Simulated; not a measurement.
# IrSe2: what a guessed cell relaxes into, part 2 of 2

Where does this trial cell of IrSe2 go when cell and atoms are let free?

DFT PBE, scalar-relativistic, plane waves, PAW.

## 4. Relaxation on the finer mesh

The end of the coarse run is made exact in the group found at a tolerance of 0.06 Å and reduced to its primitive cell. The moments had died out, so spin is switched off.

Contents of input.yaml:

```yaml
crystal:
  lattice:
    - [0.0, 3.0730820721, 3.0730820721]
    - [3.0730820721, 0.0, 3.0730820721]
    - [3.0730820721, 3.0730820721, 0.0]
  atoms:
    - { symbol: Ir, position: [0.0, 0.0, 0.0] }
    - { symbol: Se, position: [0.25, 0.25, 0.25] }
    - { symbol: Se, position: [0.75, 0.75, 0.75] }
basis:
  ecutwfc: 420
kpoints:
  mp_grid: { grid: [14, 14, 14] }
hamiltonian:
  xc: pbe
scf:
  occupations: { method: gaussian, width: 0.1 }
output:
  forces: true
  stress: true
  eigenvalues: true
  write_density: true
  write_potential: true
  elf: true
  volumetric_format: npy
relax:
  adjacent_minimum: "off"
  f_tol: 0.01
  max_steps: 80
  cell: { stress_tol: 0.05 }
```

Started as:

```sh
> dft run input.yaml --threads 1 --pin off --max-ram 2560MiB --backend cpu --events-out ev --progress --plain --runs-dir out
```

The log of the run:

```text
Warning: RAYON_NUM_THREADS=1 ignored (pool sized by the plan → 1); use --threads N
Engine: dft, x86_64-unknown-linux-gnu
Pseudopotentials: kind: paw
Pseudopotential: Ir, paw, valence charge 17, recommended cutoff 420 eV (normal), Ir.paw
Pseudopotential: Se, paw, valence charge 16, recommended cutoff 420 eV (normal), Se.paw
Functional definition: PBE
  parameter kappa = 0.804
  parameter beta = 0.06672455060314922
  exchange = pbe_x(kappa = kappa, mu = beta*pi^2/3)
  correlation = pbe_c(beta = beta)
Crystal: 3 atoms, lattice volume = 58.043 Å³
Basis set: ecut = 420 eV, 1139 PW (Γ), exchange–correlation on 60×60×60 points (8 copies of the dense FFT grid, shifted against one another)
Bands: 30, of which v1, the nominal top of the filled ones, is band 25 counted from 1 (24 counted from 0)
Symmetry: 48 space group operations
Space group: Fm-3m (ITA 225), of the structure as read, at distance tolerance 3.9e-5 Å
k-points: 104 of 2744
Non-local potential: Ir, projectors of the file, l = 0: 3, l = 1: 2, l = 2: 2, l = 3: 1
Non-local potential: Se, projectors of the file, l = 0: 2, l = 1: 2, l = 2: 3, l = 3: 1
PAW form: soft (Blöchl's): semilocal exchange-correlation on the pseudo side does not see the compensation charge
PAW one-centre angular grid: Ir, 590 points (default); XC on 64 Gauss nodes
PAW one-centre angular grid: Se, 590 points (default); XC on 64 Gauss nodes
Initial density: superposition of atomic densities (neutral atoms: chi_scale 0, normalization atom), corrected by the library's trained network
Initial wavefunctions: pseudopotential atomic-orbital guess
Functional: x = pbe(κ = 0.804, μ = 0.2195149727645171), c = pbe(β = 0.06672455060314922)
SCF iter   1: F=—  HF=-22873.500885 eV  |F-HF|=—  |Δ(HF+E_count)|=         —  Δρ=7.39e-3  dr2=4.68e-2  ethr=1.77e-3  ⟨swp⟩=5.2  Hψ=11862  notcnv=0
preconditioner: auto → LDOS  [metal: Δε(μ)=0.033 eV  Ē_g=9.624 eV  σ=0.100 eV  W_gap=0.18  n_scr=14 (ndim 8)  ℏωp=22.3 eV  f_vac=0.062  D(μ)=1.23/eV (n_scr^D=8)  β→1.0]
SCF iter   2: F=—  HF=-22873.495409 eV  |F-HF|=—  |Δ(HF+E_count)|=   5.48e-3  Δρ=3.35e-3  dr2=1.20e-2  ethr=9.55e-5  ⟨swp⟩=2.0  Hψ=4849  notcnv=0  defer=135
SCF iter   3: F=—  HF=-22873.493424 eV  |F-HF|=—  |Δ(HF+E_count)|=   1.98e-3  Δρ=4.27e-4  dr2=1.24e-4  ethr=2.44e-5  ⟨swp⟩=2.0  Hψ=3553  notcnv=0  defer=135
SCF iter   4: F=—  HF=-22873.493404 eV  |F-HF|=—  |Δ(HF+E_count)|=   2.01e-5  Δρ=5.38e-5  dr2=1.09e-6  ethr=2.52e-7  ⟨swp⟩=2.1  Hψ=5133  notcnv=0  defer=135
SCF iter   5: F=—  HF=-22873.493409 eV  |F-HF|=—  |Δ(HF+E_count)|=   5.06e-6  Δρ=8.65e-6  dr2=2.93e-8  ethr=2.23e-9  ⟨swp⟩=2.0  Hψ=5113  notcnv=0  defer=135
SCF iter   6: F=-22873.493409 eV  HF=-22873.493409 eV  |F-HF|=1.48e-9  |Δ(HF+E_count)|=   3.07e-8  Δρ=2.33e-6  dr2=1.70e-9  ethr=5.98e-11  ⟨swp⟩=9.6  Hψ=21684  notcnv=0
SCF 1 converged in 6 iterations: F = -22873.493409 eV  dr2 = 1.70e-9
relax step   1: F+E_penalty+E_count = -22873.49340934 eV  Δ(F+E_penalty+E_count) = +0.000e0 eV  max|allowed force component| = 1.234e-17 eV/Å  Δτ_max = 0.0000 Å  P = +0.286 GPa  Ω = 58.043 Å³  (6 SCF iters, dr2 threshold 1.00e-7 eV, accepted)
Crystal: 3 atoms, lattice volume = 58.301 Å³
Initial density: handed on by an earlier stage of this run
Initial wavefunctions: those handed on with the density
iter 1 solved again at ethr=3.07e-7 eV; its pass at ethr=3.10e-3 eV (dr2=1.50e-4 eV) is discarded
SCF iter   1: F=—  HF=-22873.493362 eV  |F-HF|=—  |Δ(HF+E_count)|=         —  Δρ=3.06e-4  dr2=1.18e-4  ethr=3.07e-7  ⟨swp⟩=2.0  Hψ=13956  notcnv=0
preconditioner: auto → LDOS  [metal: Δε(μ)=0.045 eV  Ē_g=9.591 eV  σ=0.100 eV  W_gap=0.24  n_scr=14 (ndim 8)  ℏωp=22.3 eV  f_vac=0.061  D(μ)=1.25/eV (n_scr^D=8)  β→1.0]
SCF iter   2: F=—  HF=-22873.493346 eV  |F-HF|=—  |Δ(HF+E_count)|=   1.63e-5  Δρ=9.93e-5  dr2=9.37e-6  ethr=2.41e-7  ⟨swp⟩=2.0  Hψ=3547  notcnv=0
SCF iter   3: F=—  HF=-22873.493345 eV  |F-HF|=—  |Δ(HF+E_count)|=   9.48e-7  Δρ=3.14e-5  dr2=8.11e-7  ethr=1.91e-8  ⟨swp⟩=2.9  Hψ=5519  notcnv=0
SCF iter   4: F=-22873.493345 eV  HF=-22873.493345 eV  |F-HF|=9.91e-9  |Δ(HF+E_count)|=   1.16e-7  Δρ=6.75e-6  dr2=4.37e-8  ethr=4.17e-10  ⟨swp⟩=9.0  Hψ=23422  notcnv=0
SCF 2 converged in 4 iterations: F = -22873.493345 eV  dr2 = 4.37e-8
  Residual-converged pass: ⟨swp⟩=1.0  Hψ=3536  notcnv=0  max |occ|·‖R‖ = 7.1e-9 eV (tolerance 1.0e-8 eV)  dr2=4.37e-8  dr2_onsite=1.36e-8  max |Δocc| = 7.6e-11
relax step   2: F+E_penalty+E_count = -22873.49334459 eV  Δ(F+E_penalty+E_count) = +6.475e-5 eV  max|allowed force component| = 3.065e-17 eV/Å  Δτ_max = 0.0000 Å  P = -0.307 GPa  Ω = 58.301 Å³  energy of the carried Pulay correction = -4.608e-5 eV  (4 SCF iters, dr2 threshold 2.04e-7 eV, rejected (line search))
Crystal: 3 atoms, lattice volume = 58.167 Å³
iter 1 solved again at ethr=7.51e-8 eV; its pass at ethr=3.10e-3 eV (dr2=3.68e-5 eV) is discarded
SCF iter   1: F=—  HF=-22873.493500 eV  |F-HF|=—  |Δ(HF+E_count)|=         —  Δρ=1.55e-4  dr2=2.97e-5  ethr=7.51e-8  ⟨swp⟩=2.0  Hψ=13964  notcnv=0
preconditioner: auto → LDOS  [metal: Δε(μ)=0.044 eV  Ē_g=9.607 eV  σ=0.100 eV  W_gap=0.24  n_scr=14 (ndim 8)  ℏωp=22.3 eV  f_vac=0.061  D(μ)=1.25/eV (n_scr^D=8)  β→1.0]
SCF iter   2: F=—  HF=-22873.493502 eV  |F-HF|=—  |Δ(HF+E_count)|=   1.93e-6  Δρ=4.96e-5  dr2=2.24e-6  ethr=6.07e-8  ⟨swp⟩=2.0  Hψ=3574  notcnv=0
SCF iter   3: F=—  HF=-22873.493497 eV  |F-HF|=—  |Δ(HF+E_count)|=   4.95e-6  Δρ=1.49e-5  dr2=1.69e-7  ethr=4.57e-9  ⟨swp⟩=2.0  Hψ=5243  notcnv=0
SCF iter   4: F=—  HF=-22873.493497 eV  |F-HF|=—  |Δ(HF+E_count)|=   4.68e-8  Δρ=3.45e-6  dr2=1.34e-8  ethr=3.45e-10  ⟨swp⟩=2.0  Hψ=5281  notcnv=0
SCF iter   5: F=—  HF=-22873.493497 eV  |F-HF|=—  |Δ(HF+E_count)|=   3.56e-9  Δρ=1.15e-6  dr2=1.33e-9  ethr=2.74e-11  ⟨swp⟩=2.0  Hψ=5254  notcnv=0
SCF iter   6: F=—  HF=-22873.493497 eV  |F-HF|=—  |Δ(HF+E_count)|=  4.95e-10  Δρ=3.23e-7  dr2=8.04e-11  ethr=2.71e-12  ⟨swp⟩=2.0  Hψ=5253  notcnv=0
SCF iter   7: F=-22873.493497 eV  HF=-22873.493497 eV  |F-HF|=1.82e-11  |Δ(HF+E_count)|=  8.73e-11  Δρ=5.92e-8  dr2=2.43e-12  ethr=1.00e-12  ⟨swp⟩=5.7  Hψ=13144  notcnv=0
SCF 3 converged in 7 iterations: F = -22873.493497 eV  dr2 = 2.43e-12
relax step   3: F+E_penalty+E_count = -22873.49349716 eV  Δ(F+E_penalty+E_count) = -8.781e-5 eV  max|allowed force component| = 3.238e-17 eV/Å  Δτ_max = 0.0000 Å  P = -0.001 GPa  Ω = 58.167 Å³  energy of the carried Pulay correction = -2.220e-5 eV  (7 SCF iters, accepted)
Initial wavefunctions: pseudopotential atomic-orbital guess (no wavefunctions were taken with the density)
iter 1 solved again at ethr=4.65e-8 eV; its pass at ethr=3.10e-3 eV (dr2=2.28e-5 eV) is discarded
SCF iter   1: F=—  HF=-22873.493521 eV  |F-HF|=—  |Δ(HF+E_count)|=         —  Δρ=4.45e-6  dr2=1.95e-9  ethr=4.65e-8  ⟨swp⟩=3.8  Hψ=19799  notcnv=0
eigensolver tolerance schedule: the retry pair's looser diagonalisation over-reported the residual by 11668.96 of it (diagonalisation noise at 0.21 of the residual, at the tolerance the schedule requests for it); recorded, not acted on — ethr = c·dr2/N_el stays at c = 1.0e-1
preconditioner: auto → LDOS  [metal: Δε(μ)=0.044 eV  Ē_g=9.606 eV  σ=0.100 eV  W_gap=0.24  n_scr=14 (ndim 8)  ℏωp=22.3 eV  f_vac=0.061  D(μ)=1.26/eV (n_scr^D=8)  β→1.0]
SCF iter   2: F=—  HF=-22873.493525 eV  |F-HF|=—  |Δ(HF+E_count)|=   4.01e-6  Δρ=1.05e-6  dr2=4.51e-10  ethr=3.99e-12  ⟨swp⟩=3.0  Hψ=7316  notcnv=0
SCF iter   3: F=—  HF=-22873.493525 eV  |F-HF|=—  |Δ(HF+E_count)|=  3.93e-10  Δρ=2.03e-7  dr2=1.04e-11  ethr=1.00e-12  ⟨swp⟩=5.0  Hψ=17766  notcnv=0
SCF iter   4: F=-22873.493525 eV  HF=-22873.493525 eV  |F-HF|=1.46e-11  |Δ(HF+E_count)|=    0.00e0  Δρ=7.47e-8  dr2=3.86e-12  ethr=1.00e-12  ⟨swp⟩=5.0  Hψ=13046  notcnv=0
SCF 4 converged in 4 iterations: F = -22873.493525 eV  dr2 = 3.86e-12
relax step   4: F+E_penalty+E_count = -22873.49352501 eV  Δ(F+E_penalty+E_count) = -2.785e-5 eV  max|allowed force component| = 2.159e-17 eV/Å  Δτ_max = 0.0000 Å  P = -0.002 GPa  Ω = 58.167 Å³  stress off target by 1.89e-3 GPa  SCF on the basis re-selected at this cell (its energy is not comparable with the rows above)  (4 SCF iters)
basis re-selected at this cell: Δ(F+E_penalty+E_count) = -2.785e-5 eV, ΔP = -0.001 GPa vs the last step (what re-selecting the basis moved, of the pressure what is left beyond the Pulay correction that the steps carried, after the strain that the cell walked since its last selection, with what the two solves' SCF thresholds leave and, on support functions, any second-order correction that the steps lacked; it is no measure of the basis error at this ecutwfc). This SCF's stress stands 1.89e-3 GPa from its target on what of the cell is left free (relax.cell.stress_tol is 5.00e-2 GPa) and its largest allowed force component is 2.16e-17 eV/Å (relax.f_tol is 1.00e-2 eV/Å): within both
SCF converged after 4 iterations
Free energy (F): -22873.493525 eV
Harris-Foulkes:  -22873.493525 eV  (|F-HF|=1.46e-11)
Internal energy: -22873.487245 eV  (E = F + TS)
E sigma→0 (E₀):  -22873.490385 eV
Entropy (-TS):   -0.006280 eV (-2.093 meV/atom)
Fermi energy:    14.312976 eV
--- Per-component energies (eV) ---
  E_band       = -880.105997
  E_kinetic    = 859.016624
  E_local      = -5910.607239  (includes V_loc(G=0)·N_el)
  E_nonlocal   = -1114.221611
  E_hartree    = 2790.162346
  E_xc         = -475.753019
  E_vxc        = -495.611124  (∫ρ·V_xc dr)
  E_paw        = -13048.597608  (= ΣΔE_a)
  E_vpaw       = 200.993740  (= ΣTr[D̂ρ^β])
  E_aug_tail   = -0.001121  (compensation charges beyond the density's cutoff)
  E_ewald      = -5973.485616
  E_smearing   = -0.006280  (= −TS)
  E_closure    = 0.000000  (closes the sum)
  Σ components = -22873.493525   (vs F -22873.493525, Δ=0.00e0)
--- Forces (eV/Å), atoms counted from 1 ---
  atom   1  Ir    -0.00000000     0.00000000     0.00000000
  atom   2  Se     0.00000000     0.00000000    -0.00000000
  atom   3  Se    -0.00000000    -0.00000000     0.00000000
  max |Σ_I F_I| component: 4.63e-18 eV/Å
--- Stress (GPa, compression-positive) ---
       -0.001893       0.000000       0.000000
        0.000000      -0.001893       0.000000
        0.000000       0.000000      -0.001893
  P = ⅓ Tr σ = -0.0019 GPa (-0.019 kbar)
--- Band table (eV; the first three rows and the last of 104) ---
  k-point 0: bands = ["-78.0135", "-34.9460", "-34.9460", "-34.9460", "-34.6815", "-34.6815", "-34.6724", "-34.6724", "-34.6724", "-34.6672", "-34.6672", "-34.6498", "-34.6498", "-34.6498", "-1.9215", "2.4241", "7.7388", "7.7388", "7.7388", "11.4803", "11.4803", "13.3811", "13.3811", "13.3811", "15.8835", "15.8835", "15.8835", "17.2341", "17.9517", "17.9517"]
  k-point 1: bands = ["-78.0135", "-34.9458", "-34.9458", "-34.9450", "-34.6813", "-34.6813", "-34.6726", "-34.6725", "-34.6725", "-34.6674", "-34.6674", "-34.6508", "-34.6500", "-34.6500", "-1.8742", "2.3267", "7.7724", "7.7724", "7.8906", "11.4008", "11.4008", "13.0056", "13.3752", "13.3752", "15.5873", "15.7987", "15.7987", "17.4243", "18.1566", "18.1566"]
  k-point 2: bands = ["-78.0134", "-34.9452", "-34.9452", "-34.9422", "-34.6808", "-34.6808", "-34.6732", "-34.6728", "-34.6728", "-34.6679", "-34.6679", "-34.6536", "-34.6504", "-34.6504", "-1.7346", "2.0665", "7.8696", "7.8696", "8.3043", "11.2084", "11.2084", "12.1658", "13.2904", "13.2904", "15.0192", "15.6695", "15.6695", "17.7913", "18.6726", "18.6726"]
  k-point 103: bands = ["-78.0134", "-34.9364", "-34.9322", "-34.9297", "-34.6788", "-34.6778", "-34.6761", "-34.6737", "-34.6731", "-34.6719", "-34.6704", "-34.6658", "-34.6633", "-34.6598", "0.1454", "0.3474", "6.5627", "7.4902", "9.5288", "9.9630", "10.5258", "11.8519", "12.4859", "13.7103", "14.3055", "14.8642", "17.0448", "17.9784", "20.0673", "22.3337"]
--- Relaxed structure (3 steps of the walk, 2 accepted, 1 SCFs on fresh bases) ---
  F+E_penalty+E_count = -22873.49352501 eV   max|allowed force component| = 2.159e-17 eV/Å   (the final SCF, on the basis selected at the relaxed cell)
  cell:  # Å, volume = 58.1674 Å³
    - [-1.019074406579118e-34, 3.075268887068123, 3.075268887068123]
    - [3.075268887068123, -8.279979553455335e-35, 3.075268887068123]
    - [3.075268887068123, 3.075268887068123, -3.1846075205597433e-35]
  atoms:
    - { symbol: Ir, position: [-8.2622843718621e-37, -9.45572544779773e-36, 4.4507531863240665e-36] }
    - { symbol: Se, position: [0.25, 0.25, 0.25] }
    - { symbol: Se, position: [0.7499999999999999, 0.7499999999999999, 0.7499999999999999] }
```

Wall time 18 s (1 thread of Intel Xeon 6975P-C (Granite Rapids), shared host); peak memory 0.46 GiB.

Step by step:

| step | E - E(step 1) (eV/cell) | largest force component (eV/Å) | pressure (GPa) | volume (Å³) |
| --- | --- | --- | --- | --- |
| 1 | 0.0000 | 0.0000 | 0.29 | 58.04 |
| 2 | 0.0001 | 0.0000 | -0.31 | 58.30 |
| 3 | -0.0001 | 0.0000 | 0.00 | 58.17 |
| 4 | -0.0001 | 0.0000 | 0.00 | 58.17 |

Step 1 is the start. Step 4 repeats the geometry before it on a plane-wave basis chosen anew for that cell, so its energy need not be comparable with the rows above. Step 2 was tried and not accepted.

Lengths and angles in the start's conventional setting:

|  | before | after | change |
| --- | --- | --- | --- |
| a (Å) | 6.146 | 6.151 | +0.1 % |
| b (Å) | 6.146 | 6.151 | +0.1 % |
| c (Å) | 6.146 | 6.151 | +0.1 % |
| volume (Å³/atom) | 19.35 | 19.39 | +0.2 % |
| shortest distance (Å) | 2.661 | 2.663 | +0.1 % |
| space group (0.01 Å) | Fm-3m | Fm-3m | same |

The run keeps the 48 symmetry operations of the start, so it could not have lowered the symmetry.

Axes a, b and c in the maps are those of this run's conventional cell (a, b, c = 6.151, 6.151, 6.151 Å).

Density in a lattice plane of the grid's cell (edges 6.15 and 6.15 Å, at 0.250 of the third edge), which holds Se.

Values in e/Å³, 12 rows by 12 columns:
```
 0.15  0.20  0.37  0.49  0.36  0.20  0.15  0.20  0.37  0.49  0.36  0.20
 0.17  0.37  1.67  6.56  1.67  0.36  0.17  0.37  1.67  6.56  1.67  0.36
 0.19  0.49  6.56 37.84  6.56  0.49  0.19  0.49  6.56 37.84  6.56  0.49
 0.17  0.36  1.67  6.56  1.67  0.37  0.17  0.36  1.67  6.56  1.67  0.37
 0.15  0.20  0.36  0.49  0.37  0.20  0.15  0.20  0.36  0.49  0.37  0.20
 0.14  0.15  0.17  0.19  0.17  0.15  0.14  0.15  0.17  0.19  0.17  0.15
 0.15  0.20  0.37  0.49  0.36  0.20  0.15  0.20  0.37  0.49  0.36  0.20
 0.17  0.37  1.67  6.56  1.67  0.36  0.17  0.37  1.67  6.56  1.67  0.36
 0.19  0.49  6.56 37.84  6.56  0.49  0.19  0.49  6.56 37.84  6.56  0.49
 0.17  0.36  1.67  6.56  1.67  0.37  0.17  0.36  1.67  6.56  1.67  0.37
 0.15  0.20  0.36  0.49  0.37  0.20  0.15  0.20  0.36  0.49  0.37  0.20
 0.14  0.15  0.17  0.19  0.17  0.15  0.14  0.15  0.17  0.19  0.17  0.15
```
Columns run along the first of these edges and rows up along the second, over one cell in 12 and 12 even steps from the bottom left corner. Atoms in the plane (fractional): Se at (0.25, 0.25), Se at (0.75, 0.75), Se at (0.25, 0.75), Se at (0.75, 0.25).

ELF in the same plane.

Ten even steps from '0' (0.13) to '9' (0.76):
```
111234443211111234443211
113688988631113688988631
026999899962026999899962
037985358973037985358973
037972027973037972027973
037985358973037985358973
026999899962026999899962
113688988631113688988631
111234443211111234443211
111000000011111000000011
111234443211111234443211
113688988631113688988631
026999899962026999899962
037985358973037985358973
037972027973037972027973
037985358973037985358973
026999899962026999899962
113688988631113688988631
111234443211111234443211
111000000011111000000011
```
Columns run along the first of these edges and rows up along the second, over one cell in 24 and 20 even steps from the bottom left corner. Atoms in the plane (fractional): Se at (0.25, 0.25), Se at (0.75, 0.75), Se at (0.25, 0.75), Se at (0.75, 0.25).

Both are smooth fields of the valence electrons: close to the nuclei they are not physical.

Maxima of ELF outside the ion cores: 0.80 in the shell around Se, 0.8 Å from Se.

## 5. Changed: mp_grid.grid [5, 5, 5], n_extra_bands 32

input.yaml, as its differences from that of step 4:

```diff
@@ -12,3 +12,3 @@
 kpoints:
-  mp_grid: { grid: [14, 14, 14] }
+  mp_grid: { grid: [5, 5, 5] }
 hamiltonian:
@@ -17,10 +17,7 @@
   occupations: { method: gaussian, width: 0.1 }
+  n_extra_bands: 32
 output:
   forces: true
+  eigenvalues: true
   stress: true
-  eigenvalues: true
-  write_density: true
-  write_potential: true
-  elf: true
-  volumetric_format: npy
 relax:
```

Started as:

```sh
> dft run input.yaml --threads 1 --pin off --max-ram 2560MiB --backend cpu --events-out ev --progress --plain --runs-dir out
```

The log of the run (excerpt; [...] marks lines left out):

```text
Warning: RAYON_NUM_THREADS=1 ignored (pool sized by the plan → 1); use --threads N
[...]
scf.n_extra_bands = 32 over 25 filled bands (N_el = 49.0): the run solves 57 bands
[...]
[... 4 set-up lines as earlier in the session ...]
[...]
Crystal: 3 atoms, lattice volume = 58.043 Å³
Basis set: ecut = 420 eV, 1139 PW (Γ), exchange–correlation on 60×60×60 points (8 copies of the dense FFT grid, shifted against one another)
Bands: 57, of which v1, the nominal top of the filled ones, is band 25 counted from 1 (24 counted from 0)
[... 2 set-up lines as earlier in the session ...]
k-points: 10 of 125
[...]
  atom   2  Se    -0.00000000     0.00000000    -0.00000000
  atom   3  Se     0.00000000    -0.00000000     0.00000000
[...]
--- Stress (GPa, compression-positive) ---
       -0.001484       0.000000       0.000000
        0.000000      -0.001484       0.000000
        0.000000       0.000000      -0.001484
  P = ⅓ Tr σ = -0.0015 GPa (-0.015 kbar)
--- Band table (eV; the first three rows and the last of 10) ---
[...]
--- Relaxed structure (3 steps of the walk, 2 accepted, 1 SCFs on fresh bases) ---
  F+E_penalty+E_count = -22873.42414882 eV   max|allowed force component| = 2.217e-17 eV/Å   (the final SCF, on the basis selected at the relaxed cell)
  cell:  # Å, volume = 58.1866 Å³
    - [-1.2738430082238975e-34, 3.0756084611140273, 3.0756084611140273]
    - [3.0756084611140273, 5.095372032895589e-35, 3.0756084611140273]
    - [3.0756084611140273, 3.0756084611140273, -2.8024546180925743e-34]
  atoms:
    - { symbol: Ir, position: [6.630228199642434e-37, -1.8262028543733046e-35, -2.6282904606787656e-36] }
    - { symbol: Se, position: [0.25, 0.25, 0.25] }
    - { symbol: Se, position: [0.75, 0.75, 0.75] }
```

Run time: 4.8 s. Hardware: 1 thread of Intel Xeon 6975P-C (Granite Rapids), shared host; peak memory 0.33 GiB.

```tsv
run	ending	energy change	pressure (GPa)	gap (eV)	force (eV/Å)	cycles	time
step 4	converged	0	0.0	0.00	0.00	-	18 s
variant	converged	+23.1 meV/atom	0.0	0.00	0.00	-	4.8 s
```

Changing the k-point mesh and band count moves the energy by +23.1 meV/atom. The energy is not variational in the mesh, so the sign tells nothing. The other settings changed steer the path, not the converged energy, so the shift is the mesh's. The variant is not converged in its settings.

## 6. What came out

This closing draws on all 2 parts. Changes of volume or cell count from the first structure of part 1.

| quantity | value |
| --- | --- |
| symmetry at the end (tolerance 0.05 Å) | space group Fm-3m (No. 225) |
| conventional cell | a = 6.151 Å, b = 6.151 Å, c = 6.151 Å, α = 90.00°, β = 90.00°, γ = 90.00° |
| volume | 19.39 Å³/atom |
| energy over the elements | -0.01 eV/atom |
| gap on the mesh | none (metal) |

**Reading.** The space group Fm-3m (No. 225) is kept, and the volume per atom shrinks by 14.0 % from the first guess. The formation energy of this structure is too near zero to say whether it is bound against the elements. No finished test with a distortion of lower symmetry is shown, so the end may be a saddle point. Spin-orbit coupling is left out for Ir. A spin-polarised run here lost its starting moments, which speaks against magnetism, though one start doesn't rule it out. Other magnetic orders were not searched.
